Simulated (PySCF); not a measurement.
# C2H6BF4P: the cost of one run

Programs: PySCF 2.14.0, with routines of our own; each step states its level. All values are computed. Atoms count from 0.

## Step 1: The starting structure

14 atoms, charge 0, multiplicity 1; geometry from: GFN2-xTB.

## Step 2: Magnetic properties: GIAO PBE0/pcSseg-1

The job: settings as JSON, then the geometry in Å.

```
{"job": {"kind": "mag", "xc": "PBE0", "basis": "pcSseg-1", "isotopologues": 2}, "charge": 0, "multiplicity": 1}
F     -0.885371    -1.086324     1.259046
B     -0.399322    -0.672468     0.025413
P     -2.162532     0.190791    -0.525103
C      0.736108     0.499256     0.129314
C      2.124652    -0.068055     0.265876
F      3.065470     0.899340     0.363495
F      2.285806    -0.840858     1.346785
F      2.487601    -0.812901    -0.794202
H     -0.181566    -1.568105    -0.717887
H     -2.606290     1.092844     0.418646
H     -3.174051    -0.732409    -0.379422
H     -2.614958     0.830759    -1.667494
H      0.752067     1.130801    -0.761497
H      0.571707     1.136856     0.999931
```

Level: GIAO PBE0/pcSseg-1 magnetisability, rotational g tensor and spin-rotation constants, non-relativistic, gas phase.

The run is started by

```sh
OMP_NUM_THREADS=1 python excited_run.py task.json out
```

The driver reads the jobs from task.json and runs them one after another.

**Question.** How long does this job take on 1 thread of Arm Neoverse N1, shared host, and how much memory does it need?

About 49 s, with a peak of 0.77 GiB.
